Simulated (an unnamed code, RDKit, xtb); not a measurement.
**[C4H6CrS4]+: which of the isomers drawn lies lowest?**

Which of a sample of isomers of [C4H6CrS4]+ (charge +1) is the most stable in the gas at 298.15 K, and what are its properties? The sample is small against all isomers, and the most stable one of this formula need not be in it. One structure proposed beforehand is put among the starts (marked given), to see whether the search confirms or beats it.

The funnel: GFN2-xTB relaxations, single points with a density functional, relaxations at PBE0-D3(BJ)/def2-SVP, harmonic vibrations (at GFN2-xTB), and a last energy at a higher level. All values are calculated.

4 further runs of the same task are left out: 2 that didn't finish, 2 set aside as unsound or not needed.

### Step 1. Possible bonding patterns

Isomers were drawn by moving bonds and hydrogen atoms under normal valences; this is a sample, not all of them. O–O, O–halogen and N–halogen bonds and N–N–N chains are not drawn. That gives 1 candidate.

| label | SMILES | spin |
| --- | --- | --- |
| c375 | CC1[S][Cr+]2([S]C(C)=[S]->2)<-[S]=1 | quartet |

Candidates are built by distance geometry, with a force field where one applies, in up to four conformers (letters a to d). 12 more come from a given structure, shaken or with two atoms exchanged.

### Step 2. First filter: tight binding

All 17 starts are relaxed the same way. One of them, c130 (given structure shaken), in full:

File start.xyz:

```xyz
15
c130
C     -2.645427     0.034759     0.137409
C     -3.650205    -0.195673    -0.021111
C      2.641764    -0.326546     0.274412
C      4.119486    -0.236074     0.141647
Cr    -0.048424     1.359128    -0.499358
S     -1.640467    -0.145893    -1.007547
S     -1.649226     1.239945     1.167093
S      0.953913    -0.128402     1.251475
S      1.737463     1.097122    -1.165785
H     -4.649099    -0.364416     1.210487
H     -4.591551    -0.891012    -0.002703
H     -4.654595     0.127062    -0.476388
H      4.600035    -0.153813    -1.034258
H      4.346059    -1.162047    -0.479556
H      4.030978     0.240039     1.302426
```

Started as:

```sh
$ xtb start.xyz --gfn 2 --opt --chrg 1 --uhf 3
```

What it wrote, shortened:

```text
* xtb version 6.7.1
[...]
          :  # basis functions                  72          :
[...]
          :  # electrons                        51          :
[...]
          :  Hamiltonian                  GFN2-xTB          :
[...]
          :  net charge                          1          :
          :  unpaired electrons                  3          :
[...]
   *** convergence criteria satisfied after 24 iterations ***
[...]
   *** GEOMETRY OPTIMIZATION CONVERGED AFTER 24 ITERATIONS ***
[...]
   *** convergence criteria satisfied after 4 iterations ***
[...]
         ::                     SUMMARY                     ::
         :::::::::::::::::::::::::::::::::::::::::::::::::::::
         :: total energy             -26.181476542211 Eh    ::
         :: gradient norm              0.000590493517 Eh/a0 ::
         :: HOMO-LUMO gap              0.417563067086 eV    ::
         ::.................................................::
         :: SCC energy               -26.403020623802 Eh    ::
         :: -> isotropic ES            0.054601408213 Eh    ::
         :: -> anisotropic ES         -0.003587807459 Eh    ::
         :: -> anisotropic XC          0.011513172943 Eh    ::
         :: -> dispersion             -0.018213548114 Eh    ::
         :: repulsion energy           0.221544081591 Eh    ::
         :: add. restraining           0.000000000000 Eh    ::
         :: total charge               1.000000000158 e     ::
         :::::::::::::::::::::::::::::::::::::::::::::::::::::
[...]
        27        0.9997           -0.5055473             -13.7566 (HOMO)
        28        0.0003           -0.4902021             -13.3391 (LUMO)
[...]
     #   Z          covCN         q      C6AA      α(0)
     1   6 C        3.000     0.089    26.013     8.366
     2   6 C        3.806    -0.132    23.020     6.830
     3   6 C        3.002     0.089    26.013     8.366
     4   6 C        3.807    -0.131    23.018     6.830
     5  24 Cr       3.435     0.602   253.746    36.176
     6  16 S        2.154    -0.037   142.601    20.099
     7  16 S        2.142    -0.082   144.486    20.231
     8  16 S        2.151    -0.037   142.577    20.097
     9  16 S        2.139    -0.083   144.496    20.232
    10   1 H        0.925     0.113     1.671     2.022
    11   1 H        0.925     0.118     1.628     1.995
    12   1 H        0.924     0.130     1.533     1.936
    13   1 H        0.925     0.111     1.692     2.034
    14   1 H        0.924     0.131     1.527     1.932
[...]
molecular dipole:
                 x           y           z       tot (Debye)
 q only:       -0.153       0.482       0.038
   full:       -0.151       0.929      -0.004       2.392
molecular quadrupole (traceless):
[...]
          | TOTAL ENERGY              -26.181476542211 Eh   |
          | GRADIENT NORM               0.000590493517 Eh/α |
          | HOMO-LUMO GAP               0.417563067086 eV   |
           -------------------------------------------------
[...]
```

### Step 3. Distinct minima at GFN2-xTB

14 of the 17 relaxations converged; 1 ended on a minimum already found. 13 distinct structures remain:

| label | start | SMILES after | spin | energy (kcal/mol) | note |
| --- | --- | --- | --- | --- | --- |
| c070 | altered | [CH3][C]1[S][Cr]2([S]1)[S][C]([CH3])[S]2 ‡ | quartet | 0.0 |  |
| c130 | altered | [CH3][C]1[S][Cr]2([S]1)[S][C]([CH3])[S]2 ‡ | quartet | 0.0 |  |
| c801 | altered | [CH3][C]12[S][Cr]13([S][CH][CH2][S]3)[S]2 ‡ | quartet | 6.9 |  |
| c916 | altered | [CH3][C]1[S][Cr]23([S]1)[S][S]2[C]3[CH3] ‡ | quartet | 11.9 |  |
| c485 | altered | [CH3][C]1[S][Cr]2([S]1)[S][C]([CH3])[S]2 ‡ | sextet | 26.3 |  |
| c962 | altered | [CH3][C]1[S][Cr]2([S]1)[S][C]([CH3])[S]2 ‡ | sextet | 26.6 |  |
| c954 | altered | [CH3][C]1[C]2[S]1[Cr]21[S][S]([CH3])[S]1 ‡ | quartet | 43.0 |  |
| c178 | altered | [CH3][C]1[S][Cr]23([S][CH][C]2[S]3)[S]1.[H][H] ‡ | quartet | 58.2 | fell apart |
| c187 | altered | [CH3][C]12[S][Cr]1([C][C][S])[S]2.[SH3] ‡ | quartet | 97.4 | loosely bound |
| c933 | altered | [CH3][C]12[S][Cr]1([C][C][S])[S]2.[SH3] ‡ | quartet | 97.4 | loosely bound |
| c302 | altered | [CH3][C]1[S][C]([S][Cr]([CH3])[S])[S]1 ‡ | sextet | 101.7 |  |
| c367 | altered | [CH3][C]1[C]2[S]1[Cr]213[S][C]1[S]3.[SH3] ‡ | quartet | 121.6 | loosely bound |
| c375b | drawn | [CH3][C]([S])[S][S][C]([CH3])[S].[Cr] ‡ | quartet | 140.4 | fell apart |

‡ marks the bonded skeleton alone, with all bonds drawn single: no Lewis structure was assigned that passes a check against the bond lengths.

GFN2-xTB has no spin polarisation, so it can't rank spin states and is rough for open shells.

### Step 4. Second filter: single points

A choice of the minima (the low ones first, few conformers of a pattern, up to a cap) and the lowest that fell apart get a single point at r2SCAN-D4/def2-SVP on the tight-binding geometry, and one at HF/STO-3G for comparison. The first, c070:

File input.yaml:

```yaml
crystal:
  periodic: [false, false, false]
  atoms:
    - symbol: C
      position_ang: [-2.693611, 0.153677, -0.075780]
    - symbol: C
      position_ang: [-4.103527, -0.260860, -0.024409]
    - symbol: C
      position_ang: [2.632745, 0.059174, -0.212370]
    - symbol: C
      position_ang: [4.036653, -0.372500, -0.138679]
    - symbol: Cr
      position_ang: [-0.018653, 0.913612, -0.252701]
    - symbol: S
      position_ang: [-1.612832, -0.410812, -1.267772]
    - symbol: S
      position_ang: [-1.988281, 1.208829, 1.027507]
    - symbol: S
      position_ang: [1.517707, -0.224005, 1.044387]
    - symbol: S
      position_ang: [1.975203, 0.879335, -1.526332]
    - symbol: H
      position_ang: [-4.638497, 0.275735, 0.755840]
    - symbol: H
      position_ang: [-4.166106, -1.334369, 0.170832]
    - symbol: H
      position_ang: [-4.589422, -0.097139, -0.987916]
    - symbol: H
      position_ang: [4.542613, -0.210361, -1.087776]
    - symbol: H
      position_ang: [4.096767, -1.425193, 0.143087]
    - symbol: H
      position_ang: [4.561394, 0.184187, 0.642187]
basis:
  gaussian:
    orbitals: def2-SVP
total_charge: 1
magnetization:
  spin_polarized: true
  initial_magnetization: 3
hamiltonian:
  xc: r2scan
  dispersion: d4
scf:
  lower_state_search: off
```

Started as:

```sh
$ dft run input.yaml --threads 8 --pin off --max-ram 13920MiB --events-out events.jsonl --progress --plain --runs-dir runs
```

What it wrote, shortened:

```text
Warning: RAYON_NUM_THREADS=8 ignored (pool sized by the plan → 8); use --threads N
Functional definition: r2SCAN
  name "r2SCAN"
[...]
2197 factors; their error is unknown
[...]
mean field -75978.87861698 eV, -2792.1722888402 hartree, gradient 5.8e-6 eV, S^2 3.934104; 0 other end points of the search recorded, 0 dependent functions left out
reference -75978.87865460 eV, -2792.1722902229 hartree; 60, 57 occupied and 129, 132 virtual orbitals, 2197 factors
Total energy: -75979.03625056 eV, -2792.1780817676 hartree
Checks for a lower state left out: stability, starts, cluster_reference, orbital_swaps, neighbouring_geometries, increment
```

It took 5.1 s on 8 threads of AMD EPYC 7R43 (Zen 3), shared host; peak memory 0.4 GiB.

Relative energies in kcal/mol, each column from its lowest structure that stays in one piece:

| label | SMILES | spin | GFN2-xTB | HF/STO-3G | r2SCAN-D4/def2-SVP |
| --- | --- | --- | --- | --- | --- |
| c070 | [CH3][C]1[S][Cr]2([S]1)[S][C]([CH3])[S]2 ‡ | quartet | 0.0 | 0.1 | 0.0 |
| c130 | [CH3][C]1[S][Cr]2([S]1)[S][C]([CH3])[S]2 ‡ | quartet | 0.0 | 0.0 | 0.2 |
| c801 | [CH3][C]12[S][Cr]13([S][CH][CH2][S]3)[S]2 ‡ | quartet | 6.9 | 20.8 | 13.9 |
| c962 | [CH3][C]1[S][Cr]2([S]1)[S][C]([CH3])[S]2 ‡ | sextet | 26.6 | 33.1 | 21.9 |
| c485 | [CH3][C]1[S][Cr]2([S]1)[S][C]([CH3])[S]2 ‡ | sextet | 26.3 | 32.4 | 22.0 |
| c916 | [CH3][C]1[S][Cr]23([S]1)[S][S]2[C]3[CH3] ‡ | quartet | 11.9 | 35.6 | 33.7 |
| c178 | [CH3][C]1[S][Cr]23([S][CH][C]2[S]3)[S]1.[H][H] ‡ | quartet | 58.2 | 122.6 | 68.7 |
| c954 | [CH3][C]1[C]2[S]1[Cr]21[S][S]([CH3])[S]1 ‡ | quartet | 43.0 | 94.8 | 88.5 |

‡ marks the bonded skeleton alone, with all bonds drawn single: no Lewis structure was assigned that passes a check against the bond lengths.

### Step 5. Refinement at PBE0-D3(BJ)/def2-SVP

3 candidates are relaxed at PBE0-D3(BJ)/def2-SVP (chosen among the lowest in one piece). The first, c070:

File input.yaml:

```yaml
crystal:
  periodic: [false, false, false]
  atoms:
    - {symbol: C, position_ang: [-2.693611, 0.153677, -0.075780]}
    - {symbol: C, position_ang: [-4.103527, -0.260860, -0.024409]}
    - {symbol: C, position_ang: [2.632745, 0.059174, -0.212370]}
    - {symbol: C, position_ang: [4.036653, -0.372500, -0.138679]}
    - {symbol: Cr, position_ang: [-0.018653, 0.913612, -0.252701]}
    - {symbol: S, position_ang: [-1.612832, -0.410812, -1.267772]}
    - {symbol: S, position_ang: [-1.988281, 1.208829, 1.027507]}
    - {symbol: S, position_ang: [1.517707, -0.224005, 1.044387]}
    - {symbol: S, position_ang: [1.975203, 0.879335, -1.526332]}
    - {symbol: H, position_ang: [-4.638497, 0.275735, 0.755840]}
    - {symbol: H, position_ang: [-4.166106, -1.334369, 0.170832]}
    - {symbol: H, position_ang: [-4.589422, -0.097139, -0.987916]}
    - {symbol: H, position_ang: [4.542613, -0.210361, -1.087776]}
    - {symbol: H, position_ang: [4.096767, -1.425193, 0.143087]}
    - {symbol: H, position_ang: [4.561394, 0.184187, 0.642187]}
basis:
  gaussian:
    orbitals: def2-SVP
hamiltonian:
  xc: {name: PBE0}
  dispersion: d3bj
magnetization:
  spin_polarized: true
  initial_magnetization: 3
relax:
  f_tol: 0.006
total_charge: 1
```

Started as:

```sh
$ dft run input.yaml --threads 8 --pin off --max-ram 13920MiB --events-out events.jsonl --progress --plain --runs-dir runs
```

What it wrote, shortened:

```text
Warning: RAYON_NUM_THREADS=8 ignored (pool sized by the plan → 8); use --threads N
[...]
Functional definition: PBE0
  name "PBE0"
[...]
2096 factors; integrals over basis functions are off by at most 3.1e-4 eV
[...]
mean field -75958.18754917 eV, -2791.4119061234 hartree, gradient 2.1e-5 eV, S^2 4.016402; 2 other end points of the search recorded, 0 dependent functions left out
[...]
reference -75958.18761457 eV, -2791.4119085266 hartree; 60, 57 occupied and 129, 132 virtual orbitals, 2096 factors
relax step   1: F+E_penalty+E_count = -75958.79017362 eV  Δ(F+E_penalty+E_count) = +0.000e0 eV  max|allowed force component| = 6.351e-1 eV/Å  Δτ_max = 0.0000 Å  (89 SCF iters, accepted)
[...]
relax step   9: F+E_penalty+E_count = -75958.91704102 eV  Δ(F+E_penalty+E_count) = -1.791e-3 eV  max|allowed force component| = 1.811e-2 eV/Å  Δτ_max = 0.0246 Å  (52 SCF iters, accepted)
[...]
Atom 5 at    -1.377232    -0.118525    -1.292883 Å, force     0.000331    -0.000321    -0.000891 eV/Å
Atom 6 at    -2.002893     1.319693     1.148926 Å, force    -0.001430    -0.000901    -0.000122 eV/Å
Atom 7 at     1.272143    -0.190328     0.998703 Å, force     0.001641    -0.000408     0.000449 eV/Å
Atom 8 at     1.984650     1.185128    -1.455339 Å, force    -0.000204     0.000423    -0.000062 eV/Å
Atom 9 at    -4.550049     0.210298     0.546859 Å, force     0.000968    -0.000967    -0.000404 eV/Å
Atom 10 at    -3.741803    -1.375412     0.423435 Å, force    -0.000033     0.000333    -0.000152 eV/Å
Atom 11 at    -4.221665    -0.537985    -1.067809 Å, force     0.000436    -0.000604     0.001710 eV/Å
Atom 12 at     4.218873    -0.548723    -1.173403 Å, force    -0.000217     0.000166     0.000990 eV/Å
Atom 13 at     3.717962    -1.520889     0.268893 Å, force     0.000426     0.000869     0.000142 eV/Å
Atom 14 at     4.412124     0.102067     0.474524 Å, force    -0.000550    -0.002039    -0.000053 eV/Å
Dipole moment:     0.025175     0.005702     0.037181 e Å
```

Run time: 4.6 min. Hardware: 8 threads of AMD EPYC 7R43 (Zen 3), shared host; peak memory 1.2 GiB.

Energy change by step (eV): 0.0000, -0.0885, -0.0724, -0.1077, -0.1140, -0.1189, -0.1227, -0.1251, -0.1269, -0.1271, -0.1274, -0.1266, -0.1276, -0.1276, -0.1277, -0.1278, -0.1279, -0.1281, -0.1282, -0.1277, -0.1284, -0.1284, -0.1286, -0.1286, -0.1287, -0.1288, -0.1288, -0.1289, -0.1289, -0.1288.

After the run. Bond lengths: C1–C2 1.480 Å, C3–C4 1.480 Å, C1–S6 1.705 Å, Cr5–S6 2.306 Å, C1–S7 1.693 Å, Cr5–S7 2.384 Å, C3–S8 1.705 Å, Cr5–S8 2.307 Å, C3–S9 1.693 Å, Cr5–S9 2.384 Å, C2–H10 1.098 Å, C2–H11 1.106 Å, C2–H12 1.100 Å, C4–H13 1.099 Å, C4–H14 1.100 Å, C4–H15 1.106 Å. Some angles: C2–C1–S6 120.8°, C2–C1–S7 121.8°, S6–C1–S7 117.3°, C4–C3–S8 120.9°, C4–C3–S9 121.8°, S8–C3–S9 117.3°, C1–S6–Cr5 84.2°, S6–Cr5–S7 76.4°, S6–Cr5–S8 98.8°, S6–Cr5–S9 100.6°.

### Step 6. Ranking at PBE0-D3(BJ)/def2-SVP

| label | spin | r2SCAN-D4/def2-SVP (kcal/mol) | PBE0-D3(BJ)/def2-SVP, relaxed (kcal/mol) | time | note |
| --- | --- | --- | --- | --- | --- |
| c130 | quartet | 0.2 | 0.0 | 3.8 min | same minimum as c070 |
| c070 | quartet | 0.0 | 0.0 | 4.6 min |  |
| c801 | quartet | 13.9 | 11.9 | 2.2 min | rearranged to [CH3][C]1[S][Cr]2([S][CH][CH2][S]2)[S]1 ‡ |

‡ marks the bonded skeleton alone, with all bonds drawn single: no Lewis structure was assigned that passes a check against the bond lengths.

c130: Bond lengths: C1–C2 1.480 Å, C3–C4 1.480 Å, C1–S6 1.705 Å, Cr5–S6 2.307 Å, C1–S7 1.693 Å, Cr5–S7 2.384 Å, C3–S8 1.705 Å, Cr5–S8 2.306 Å, C3–S9 1.693 Å, Cr5–S9 2.384 Å, C2–H10 1.098 Å, C2–H11 1.100 Å, C2–H12 1.106 Å, C4–H13 1.098 Å, C4–H14 1.106 Å, C4–H15 1.100 Å. Some angles: C2–C1–S6 120.9°, C2–C1–S7 121.8°, S6–C1–S7 117.3°, C4–C3–S8 120.8°, C4–C3–S9 121.8°, S8–C3–S9 117.3°, C1–S6–Cr5 84.2°, S6–Cr5–S7 76.4°, S6–Cr5–S8 98.9°, S6–Cr5–S9 100.6°.

c070: Bond lengths: C1–C2 1.480 Å, C3–C4 1.480 Å, C1–S6 1.705 Å, Cr5–S6 2.306 Å, C1–S7 1.693 Å, Cr5–S7 2.384 Å, C3–S8 1.705 Å, Cr5–S8 2.307 Å, C3–S9 1.693 Å, Cr5–S9 2.384 Å, C2–H10 1.098 Å, C2–H11 1.106 Å, C2–H12 1.100 Å, C4–H13 1.099 Å, C4–H14 1.100 Å, C4–H15 1.106 Å. Some angles: C2–C1–S6 120.8°, C2–C1–S7 121.8°, S6–C1–S7 117.3°, C4–C3–S8 120.9°, C4–C3–S9 121.8°, S8–C3–S9 117.3°, C1–S6–Cr5 84.2°, S6–Cr5–S7 76.4°, S6–Cr5–S8 98.8°, S6–Cr5–S9 100.6°.

c801: Bond lengths: C1–C2 1.480 Å, C3–C4 1.461 Å, C1–S6 1.697 Å, Cr5–S6 2.377 Å, C1–S7 1.699 Å, Cr5–S7 2.372 Å, C3–S8 1.635 Å, Cr5–S8 2.345 Å, C4–S9 1.807 Å, Cr5–S9 2.228 Å, C2–H10 1.099 Å, C2–H11 1.099 Å, C2–H12 1.106 Å, C4–H13 1.109 Å, C3–H14 1.101 Å, C4–H15 1.109 Å. Some angles: C2–C1–S6 121.7°, C2–C1–S7 121.5°, S6–C1–S7 116.8°, C3–C4–S9 116.6°, C4–C3–S8 124.6°, C1–S6–Cr5 84.0°, S6–Cr5–S7 75.1°, S6–Cr5–S8 94.1°, S6–Cr5–S9 143.0°, S7–Cr5–S8 94.1°.

### Step 7. Are they minima? Harmonic frequencies

The lowest few in one piece go on as finalists. In this search the thermal terms come from GFN2-xTB at its own nearest minimum. The first, c070:

File start.xyz:

```xyz
15
c070
C     -2.501831     0.250608    -0.065584
C     -3.840550    -0.380239    -0.048282
C      2.424987     0.113857    -0.220130
C      3.763814    -0.515495    -0.174096
Cr    -0.006378     1.345256    -0.153709
S     -1.377232    -0.118525    -1.292883
S     -2.002893     1.319693     1.148926
S      1.272143    -0.190328     0.998703
S      1.984650     1.185128    -1.455339
H     -4.550049     0.210298     0.546859
H     -3.741803    -1.375412     0.423435
H     -4.221665    -0.537985    -1.067809
H      4.218873    -0.548723    -1.173403
H      3.717962    -1.520889     0.268893
H      4.412124     0.102067     0.474524
```

Started as:

```sh
$ xtb start.xyz --gfn 2 --ohess tight --chrg 1 --uhf 3
```

What it wrote, shortened:

```text
* xtb version 6.7.1
[...]
          :  # basis functions                  72          :
[...]
          :  # electrons                        51          :
[...]
          :  Hamiltonian                  GFN2-xTB          :
[...]
          :  net charge                          1          :
          :  unpaired electrons                  3          :
[...]
   *** convergence criteria satisfied after 24 iterations ***
[...]
   *** GEOMETRY OPTIMIZATION CONVERGED AFTER 23 ITERATIONS ***
[...]
   *** convergence criteria satisfied after 3 iterations ***
[...]
         ::                     SUMMARY                     ::
         :::::::::::::::::::::::::::::::::::::::::::::::::::::
         :: total energy             -26.181516556558 Eh    ::
         :: gradient norm              0.000396540118 Eh/a0 ::
         :: HOMO-LUMO gap              0.429237409926 eV    ::
         ::.................................................::
         :: SCC energy               -26.403267316658 Eh    ::
         :: -> isotropic ES            0.054383439593 Eh    ::
         :: -> anisotropic ES         -0.003659984262 Eh    ::
         :: -> anisotropic XC          0.011517933757 Eh    ::
         :: -> dispersion             -0.018247617189 Eh    ::
         :: repulsion energy           0.221750760100 Eh    ::
         :: add. restraining           0.000000000000 Eh    ::
         :: total charge               1.000000000755 e     ::
         :::::::::::::::::::::::::::::::::::::::::::::::::::::
[...]
        27        0.9998           -0.5050082             -13.7420 (HOMO)
        28        0.0002           -0.4892341             -13.3127 (LUMO)
[...]
molecular dipole:
                 x           y           z       tot (Debye)
 q only:       -0.037       0.330      -0.233
   full:       -0.032       0.779      -0.270       2.097
molecular quadrupole (traceless):
[...]
          | TOTAL ENERGY              -26.181516556579 Eh   |
          | TOTAL ENTHALPY            -26.078629045353 Eh   |
          | TOTAL FREE ENERGY         -26.132625390350 Eh   |
          | GRADIENT NORM               0.000396522281 Eh/α |
[...]
```

### Step 8. Thermal terms of the finalists

As xtb prints them, at 298.15 K, with its own treatment of low modes:

| label | SMILES | spin | lowest mode (cm⁻¹) | zero-point (kcal/mol) | G − E (kcal/mol) |
| --- | --- | --- | --- | --- | --- |
| c070 | [CH3][C]1[S][Cr]2([S]1)[S][C]([CH3])[S]2 ‡ | quartet | 24i | 56.1 | 30.7 |
| c801 | [CH3][C]1[S][Cr]2([S][CH][CH2][S]2)[S]1 ‡ | quartet | 24 | 55.7 | 30.3 |

‡ marks the bonded skeleton alone, with all bonds drawn single: no Lewis structure was assigned that passes a check against the bond lengths.

c070 keeps an imaginary mode, a small one that points to a nearly free motion; the harmonic terms are rough for it.

[end of part 1 of 2]
